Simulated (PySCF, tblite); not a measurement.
# C2H7P: metal-cation adducts, part 3 of 3

tblite 0.8.0 and PySCF 2.14.0. Atoms count from 0. Earlier steps stand in the parts before.

### 17 Optimising the geometry with GFN2-xTB

This step treats C2H7PZn (+2), `CPC.[Zn+2]`.

What the job is given:

```
{"job": {"kind": "relax", "xc": "GFN2-xTB", "basis": "xTB"}, "charge": 2, "multiplicity": 1}
C      1.396500     0.200300    -0.073500
P      0.200100    -0.420400     1.199800
C     -1.383700     0.133500     0.508500
H      2.379800    -0.197600     0.087900
H      1.454500     1.296400     0.041000
H      1.057900    -0.035800    -1.105000
H      0.145200    -1.771000     0.737300
H     -2.220000    -0.312900     1.064400
H     -1.501800    -0.100700    -0.565700
H     -1.493100     1.228300     0.642400
Zn     0.776500    -0.266400     3.545300
```

The log of the run:

```text
step      E/eV     max force
  0    -267.04331    4.394
  1    -267.36574    2.932
  2    -267.65653    1.322
  3    -267.71948    1.000
  4    -267.77651    0.530
  5    -267.79985    0.508
  6    -267.82765    0.381
  7    -267.84274    0.312
  8    -267.86234    0.392
  9    -267.87953    0.421
 10    -267.89279    0.297
 11    -267.90025    0.215
 12    -267.90690    0.237
 13    -267.91574    0.202
 14    -267.92171    0.182
 15    -267.92436    0.123
 16    -267.92620    0.119
 17    -267.92847    0.155
 18    -267.93178    0.177
 19    -267.93524    0.154
 20    -267.93779    0.106
 21    -267.93942    0.119
 22    -267.94114    0.119
 23    -267.94365    0.131
 24    -267.94609    0.110
 25    -267.94750    0.069
 26    -267.94801    0.060
 27    -267.94831    0.062
 28    -267.94873    0.058
 29    -267.94909    0.042
 30    -267.94925    0.021
 31    -267.94931    0.021
 32    -267.94936    0.022
 33    -267.94948    0.028
 34    -267.94969    0.042
 35    -267.94996    0.047
 36    -267.95017    0.037
 37    -267.95028    0.023
 38    -267.95034    0.024
 39    -267.95041    0.021
 40    -267.95046    0.013
 41    -267.95048    0.011
 42    -267.95049    0.010
 43    -267.95050    0.010
 44    -267.95053    0.015
 45    -267.95057    0.021
 46    -267.95064    0.025
 47    -267.95072    0.025
 48    -267.95082    0.028
 49    -267.95093    0.028
 50    -267.95105    0.022
 51    -267.95113    0.016
 52    -267.95116    0.012
 53    -267.95117    0.009
```

Step by step: (not every step is listed)

| step | energy from step 0 (eV) | largest force (eV/Å) |
| --- | --- | --- |
| 0 | 0.0000 | 4.3939 |
| 1 | -0.3224 | 2.9321 |
| 2 | -0.6132 | 1.3217 |
| 3 | -0.6762 | 0.9997 |
| 4 | -0.7332 | 0.5296 |
| 5 | -0.7565 | 0.5075 |
| 6 | -0.7843 | 0.3810 |
| 7 | -0.7994 | 0.3122 |
| 8 | -0.8190 | 0.3918 |
| 12 | -0.8636 | 0.2369 |
| 16 | -0.8829 | 0.1191 |
| 20 | -0.8945 | 0.1057 |
| 24 | -0.9028 | 0.1101 |
| 28 | -0.9054 | 0.0582 |
| 32 | -0.9060 | 0.0224 |
| 36 | -0.9069 | 0.0369 |
| 40 | -0.9072 | 0.0130 |
| 44 | -0.9072 | 0.0150 |
| 48 | -0.9075 | 0.0282 |
| 49 | -0.9076 | 0.0281 |
| 50 | -0.9077 | 0.0222 |
| 51 | -0.9078 | 0.0162 |
| 52 | -0.9078 | 0.0118 |
| 53 | -0.9079 | 0.0095 |

Distances of close pairs at the start and the end, largest changes first:

| bond | before (Å) | after (Å) | change (Å) |
| --- | --- | --- | --- |
| P1–Zn10 | 2.420 | 2.629 | +0.209 |
| C0–P1 | 1.854 | 1.797 | -0.057 |
| P1–H6 | 1.429 | 1.398 | -0.030 |
| C0–H3 | 1.073 | 1.099 | +0.026 |
| P1–C2 | 1.815 | 1.798 | -0.017 |
| C2–H9 | 1.108 | 1.099 | -0.010 |
| C0–H5 | 1.111 | 1.104 | -0.007 |
| C0–H4 | 1.104 | 1.098 | -0.005 |

The final coordinates are the input of the step that follows.

### 18 Harmonic vibrations with GFN2-xTB

What the job is given:

```
{"job": {"kind": "ir", "xc": "GFN2-xTB", "basis": "xTB"}, "charge": 2, "multiplicity": 1}
C      1.514750     0.227040    -0.068701
P      0.142662    -0.523493     0.817256
C     -1.506190     0.152630     0.578822
H      2.495127    -0.169990     0.229630
H      1.532122     1.322236     0.013976
H      1.400666    -0.006255    -1.141672
H      0.177129    -1.921331     0.807144
H     -2.254035    -0.289348     1.251941
H     -1.835124    -0.085175    -0.447972
H     -1.540678     1.246732     0.672526
Zn     0.685358    -0.199239     3.369434
```

The log of the run:

```text
mode    cm-1     km/mol
  1     115.6      4.52
  2     116.8      2.11
  3     143.8      0.13
  4     157.3      1.29
  5     206.4      0.36
  6     215.7      0.31
  7     639.2      2.53
  8     678.3      2.42
  9     697.4     15.65
 10     789.8     14.72
 11     824.7     17.75
 12     899.1    107.08
 13     922.9     69.76
 14     928.3     54.87
 15    1276.4     96.88
 16    1285.4    144.42
 17    1295.1      1.49
 18    1306.2     68.76
 19    1327.6     61.69
 20    1331.2     58.85
 21    2177.5      5.22
 22    2858.3     31.36
 23    2863.0    185.67
 24    2922.1     79.40
 25    2922.3     46.74
 26    2925.8    107.29
 27    2929.2    110.08
ZPE 207.882  H(298)-E 229.685  G(298)-E 123.235 kJ/mol  S 357.04 J/(mol K)
```

Which atoms move in the most intense modes:

| cm⁻¹ | km/mol | atoms |
| --- | --- | --- |
| 899 | 107.1 | H8 21 %, H5 21 % |
| 923 | 69.8 | H6 23 %, P1 15 %, H3 12 % |
| 1276 | 96.9 | H8 18 %, H5 18 %, H4 15 %, H9 15 % |
| 1285 | 144.4 | H3 25 %, H7 24 %, H5 21 %, H8 20 % |
| 2863 | 185.7 | H5 60 %, H8 30 % |
| 2922 | 79.4 | H3 83 % |
| 2926 | 107.3 | H9 67 %, H4 18 % |
| 2929 | 110.1 | H4 71 %, H9 20 % |

### 19 Optimising the geometry at PBE0-D3(BJ)/def2-SVP

This step treats C₂H₇PZn (+2), `CPC.[Zn+2]`.

Settings changed since step 18:

```diff
@@ -1,2 +1,2 @@
-{"job": {"kind": "ir", "xc": "GFN2-xTB", "basis": "xTB"}, "charge": 2, "multiplicity": 1}
+{"job": {"xc": "PBE0", "basis": "def2-SVP", "d3": "d3bj", "grid": 1, "kind": "geom"}, "charge": 2, "multiplicity": 1}
 C      1.514750     0.227040    -0.068701
```

The log of the run:

```text
step   0  E = -2199.57297110  max force = 0.027583
step   1  E = -2199.57922017  max force = 0.011195
step   2  E = -2199.58023117  max force = 0.001301
step   3  E = -2199.58027020  max force = 0.000740
step   4  E = -2199.58028987  max force = 0.000179
step   5  E = -2199.58029685  max force = 0.000310
optimisation converged
```

Run time: 29 s. Hardware: 1 thread of Arm Neoverse V1, shared host.

Step by step:

| step | energy from step 0 (eV) | largest force component (eV/Å) |
| --- | --- | --- |
| 0 | 0.0000 | 1.4184 |
| 1 | -0.1700 | 0.5757 |
| 2 | -0.1976 | 0.0669 |
| 3 | -0.1986 | 0.0381 |
| 4 | -0.1992 | 0.0092 |
| 5 | -0.1993 | 0.0159 |

Distances of close pairs at the start and the end, largest changes first:

| bond | before (Å) | after (Å) | change (Å) |
| --- | --- | --- | --- |
| P1–Zn10 | 2.629 | 2.402 | -0.228 |
| P1–H6 | 1.398 | 1.418 | +0.019 |
| C0–H5 | 1.104 | 1.108 | +0.004 |
| C2–H8 | 1.104 | 1.108 | +0.004 |
| C0–H4 | 1.098 | 1.101 | +0.003 |
| C2–H9 | 1.099 | 1.101 | +0.002 |
| C2–H7 | 1.099 | 1.101 | +0.002 |
| C0–H3 | 1.099 | 1.101 | +0.002 |

The next job starts from the end point, and lists it.

| at the end point | value |
| --- | --- |
| point group (found at 0.08 Å tolerance) | Cs |
| rotational constants (GHz, main isotopes) | 5.708, 1.926, 1.553 |

### 20 Harmonic vibrations (C2H7PZn (+2)): PBE0-D3(BJ)/def2-SVP

What the job is given:

```
{"job": {"xc": "PBE0", "basis": "def2-SVP", "d3": "d3bj", "grid": 2, "kind": "hessian"}, "charge": 2, "multiplicity": 1}
C      1.487825     0.236778    -0.051388
P      0.167606    -0.468202     0.942848
C     -1.473417     0.157355     0.562411
H      2.464902    -0.196966     0.211390
H      1.508268     1.333812     0.039939
H      1.250981    -0.035044    -1.098807
H      0.181920    -1.881437     0.830598
H     -2.241628    -0.321466     1.188921
H     -1.660293    -0.114788    -0.494943
H     -1.511640     1.253016     0.664244
Zn     0.644137    -0.211570     3.282640
```

The log of the run:

```text
coarse grid: 41520 points
cycle   1  E = -2199.5196574773  dE =  4.981e-01  |g| = 4.697e-01  |ddm| = 3.269e+00
cycle   2  E = -2199.5154359002  dE =  4.222e-03  |g| = 5.627e-01  |ddm| = 1.405e+00
cycle   3  E = -2199.5800132578  dE = -6.458e-02  |g| = 3.474e-02  |ddm| = 5.617e-01
cycle   4  E = -2199.5801089559  dE = -9.570e-05  |g| = 2.546e-02  |ddm| = 6.231e-02
cycle   5  E = -2199.5802911717  dE = -1.822e-04  |g| = 4.538e-03  |ddm| = 4.096e-02
cycle   6  E = -2199.5802965803  dE = -5.409e-06  |g| = 9.693e-04  |ddm| = 8.659e-03
final grid: 84984 points
cycle   7  E = -2199.5803081182  dE =  2.259e-08  |g| = 1.074e-03  |ddm| = 2.034e-03
cycle   8  E = -2199.5803080167  dE =  1.014e-07  |g| = 1.247e-03  |ddm| = 2.191e-03
cycle   9  E = -2199.5803084232  dE = -4.064e-07  |g| = 3.793e-05  |ddm| = 1.174e-03
cycle  10  E = -2199.5803084236  dE = -4.839e-10  |g| = 6.782e-06  |ddm| = 6.559e-05
cycle  11  E = -2199.5803084236  dE = -3.638e-12  |g| = 4.640e-06  |ddm| = 1.327e-05
converged SCF energy = -2199.5803084236

mode    cm-1
  1     150.2
  2     173.0
  3     194.6
  4     210.3
  5     240.4
  6     301.2
  7     684.4
  8     710.9
  9     746.4
 10     764.5
 11     843.9
 12     944.3
 13     976.7
 14    1009.3
 15    1286.1
 16    1304.9
 17    1378.2
 18    1393.5
 19    1393.8
 20    1411.8
 21    2478.0
 22    3030.3
 23    3033.6
 24    3149.3
 25    3151.3
 26    3194.9
 27    3195.6
ZPE 223.411  H(298)-E 243.654  G(298)-E 141.401 kJ/mol  S 342.96 J/(mol K)
```

Wall time 3.7 min (1 thread of Arm Neoverse V1, shared host); peak memory 1.6 GiB.

Zero-point energy 223.41 kJ/mol (xTB gave 207.88).

### 21 Single point (C2H7PZn (+2)): wB97X-D3(BJ)/def2-TZVP

Geometry: PBE0-D3(BJ)/def2-SVP.

Settings changed since step 20:

```diff
@@ -1,2 +1,2 @@
-{"job": {"xc": "PBE0", "basis": "def2-SVP", "d3": "d3bj", "grid": 2, "kind": "hessian"}, "charge": 2, "multiplicity": 1}
+{"job": {"kind": "sp", "xc": "wB97X", "basis": "def2-TZVP", "d3": "d3bj", "grid": 2}, "charge": 2, "multiplicity": 1}
 C      1.487825     0.236778    -0.051388
```

The log of the run:

```text
coarse grid: 41520 points
cycle   1  E = -2200.4140603404  dE =  7.323e-01  |g| = 8.341e-01  |ddm| = 2.344e+00
cycle   2  E = -2200.4418864526  dE = -2.783e-02  |g| = 1.190e+00  |ddm| = 9.169e-01
cycle   3  E = -2200.5403201300  dE = -9.843e-02  |g| = 1.187e-01  |ddm| = 3.001e-01
cycle   4  E = -2200.5435309186  dE = -3.211e-03  |g| = 5.770e-02  |ddm| = 1.453e-01
cycle   5  E = -2200.5441025457  dE = -5.716e-04  |g| = 1.215e-02  |ddm| = 4.668e-02
cycle   6  E = -2200.5441461368  dE = -4.359e-05  |g| = 2.812e-03  |ddm| = 1.383e-02
cycle   7  E = -2200.5441522801  dE = -6.143e-06  |g| = 1.109e-03  |ddm| = 5.702e-03
final grid: 84984 points
cycle   8  E = -2200.5441624923  dE = -4.514e-07  |g| = 1.063e-03  |ddm| = 1.827e-03
cycle   9  E = -2200.5441625078  dE = -1.549e-08  |g| = 1.613e-03  |ddm| = 8.615e-04
cycle  10  E = -2200.5441626809  dE = -1.731e-07  |g| = 1.419e-04  |ddm| = 3.962e-04
cycle  11  E = -2200.5441626927  dE = -1.174e-08  |g| = 8.165e-05  |ddm| = 2.067e-04
cycle  12  E = -2200.5441626975  dE = -4.788e-09  |g| = 5.549e-06  |ddm| = 2.128e-04
converged SCF energy = -2200.5441626975
```

Wall time 11 s (1 thread of Arm Neoverse V1, shared host); peak memory 0.83 GiB.

### 22 Single point (Zn (+2)): wB97X-D3(BJ)/def2-TZVP

Geometry: atom.

What the job is given:

```
{"job": {"kind": "sp", "xc": "wB97X", "basis": "def2-TZVP", "d3": "d3bj", "grid": 2}, "charge": 2, "multiplicity": 1}
Zn     0.000000     0.000000     0.000000
```

The log of the run:

```text
coarse grid: 7440 points
cycle   1  E = -1778.3030228996  dE =  6.138e-01  |g| = 7.485e-01  |ddm| = 1.628e+00
cycle   2  E = -1778.2722744127  dE =  3.075e-02  |g| = 1.210e+00  |ddm| = 3.942e-01
cycle   3  E = -1778.3562828848  dE = -8.401e-02  |g| = 1.202e-01  |ddm| = 2.136e-01
cycle   4  E = -1778.3571762153  dE = -8.933e-04  |g| = 2.579e-03  |ddm| = 2.844e-02
cycle   5  E = -1778.3571782032  dE = -1.988e-06  |g| = 1.693e-04  |ddm| = 2.660e-03
final grid: 13040 points
cycle   6  E = -1778.3571739020  dE = -7.378e-09  |g| = 1.640e-04  |ddm| = 1.584e-04
cycle   7  E = -1778.3571739005  dE =  1.443e-09  |g| = 2.325e-04  |ddm| = 8.231e-05
cycle   8  E = -1778.3571739037  dE = -3.152e-09  |g| = 4.824e-06  |ddm| = 4.532e-05
converged SCF energy = -1778.3571739037
```

Run time: 0.26 s. Hardware: 1 thread of Arm Neoverse V1, shared host.

### 23 Metal-cation adducts: wB97X-D3(BJ)/def2-TZVP

This step combines the energies above: geometries from PBE0-D3(BJ)/def2-SVP, zero-point and thermal terms from PBE0-D3(BJ)/def2-SVP.

What the job is given:

```
{"job": {"kind": "mc", "partners": ["Au+", "Na+", "Zn2+"], "geom": {"xc": "PBE0", "basis": "def2-SVP", "d3": "d3bj", "grid": 1}, "hess": 1, "level": {"xc": "wB97X", "basis": "def2-TZVP", "d3": "d3bj"}}, "charge": 0, "multiplicity": 1}
C      1.380237     0.206434    -0.068172
P      0.210781    -0.429103     1.222814
C     -1.401194     0.141158     0.505297
H      2.382321    -0.212209     0.108456
H      1.457722     1.300214     0.029686
H      1.068862    -0.034051    -1.096242
H      0.144752    -1.776814     0.748322
H     -2.231410    -0.321867     1.059388
H     -1.510809    -0.093882    -0.564483
H     -1.483746     1.230988     0.637072
```

Output (the driver's rows laid out field by field):

```text
metal-cation adducts, wB97X-D3(BJ)/def2-TZVP // PBE0-D3(BJ)/def2-SVP

row 1
  formula                 C2H7AuP
  charge                  1
  multiplicity            1
  smiles                  CPC.[Au+]
  kept                    yes
  pieces                  1
  point_group             Cs
  partner                 Au+
  start_atom              1
  bound_to                1 P 2.256
  nearest                 1 P 2.256
  parent_bonds_kept       yes
  electronic              428.35
  enthalpy                424.17
  free_energy             389.67

row 2
  formula                 C2H7NaP
  charge                  1
  multiplicity            1
  smiles                  CPC.[Na+]
  kept                    yes
  pieces                  1
  point_group             Cs
  partner                 Na+
  start_atom              1
  bound_to                1 P 2.81
  nearest                 1 P 2.81
  parent_bonds_kept       yes
  electronic              127.89
  enthalpy                124.95
  free_energy             96.21
  partner_charge          0.856

row 3
  formula                 C2H7PZn
  charge                  2
  multiplicity            1
  smiles                  CPC.[Zn+2]
  kept                    yes
  pieces                  1
  point_group             Cs
  partner                 Zn2+
  start_atom              1
  bound_to                1 P 2.402
  nearest                 1 P 2.402
  parent_bonds_kept       yes
  electronic              780.94
  enthalpy                779.65
  free_energy             746.7
  partner_charge          1.191
```

It took 12 min on 1 thread of Arm Neoverse V1, shared host.

Some single points behind these values are not shown above.

Energy given off on binding (kJ/mol, gas phase, 298 K for the thermal columns):

| partner | nearest atom | electronic | enthalpy | free energy |
| --- | --- | --- | --- | --- |
| Au+ | P1, 2.26 Å | 428.4 | 424.2 | 389.7 |
| Na+ | P1, 2.81 Å | 127.9 | 125.0 | 96.2 |
| Zn2+ | P1, 2.40 Å | 780.9 | 779.6 | 746.7 |

### 24 Outcome

The summary covers parts 1 to 3.

| quantity | value |
| --- | --- |
| strongest single infrared mode (GFN2-xTB) | 2242 cm⁻¹, 229 km/mol |
| zero-point energy (GFN2-xTB) | 51.6 kcal/mol |
| point group | Cs |
| rotational constants (main isotopes) | 15.98, 6.95, 5.37 GHz |
| binding enthalpy (−ΔH), Au+ (wB97X-D3(BJ)/def2-TZVP) | 424.2 kJ/mol |
| binding enthalpy (−ΔH), Na+ (wB97X-D3(BJ)/def2-TZVP) | 125.0 kJ/mol |
| binding enthalpy (−ΔH), Zn2+ (wB97X-D3(BJ)/def2-TZVP) | 779.6 kJ/mol |

**Reading.** Unscaled tight-binding wavenumbers are off by several per cent, some by more. Its intensities can rank the bands wrongly. Relaxing lowered the energy by 0.036 eV in 3 steps; the close pair that moved most is P1–H6, from 1.403 to 1.430 Å (PBE0/def2-SVP). Steps that list no spin-orbit terms leave them out, which matters at and beside the heavy atoms. At wB97X-D3(BJ)/def2-TZVP the binding enthalpy (−ΔH) runs from 125.0 kJ/mol (Na+) to 779.6 kJ/mol (Zn2+).
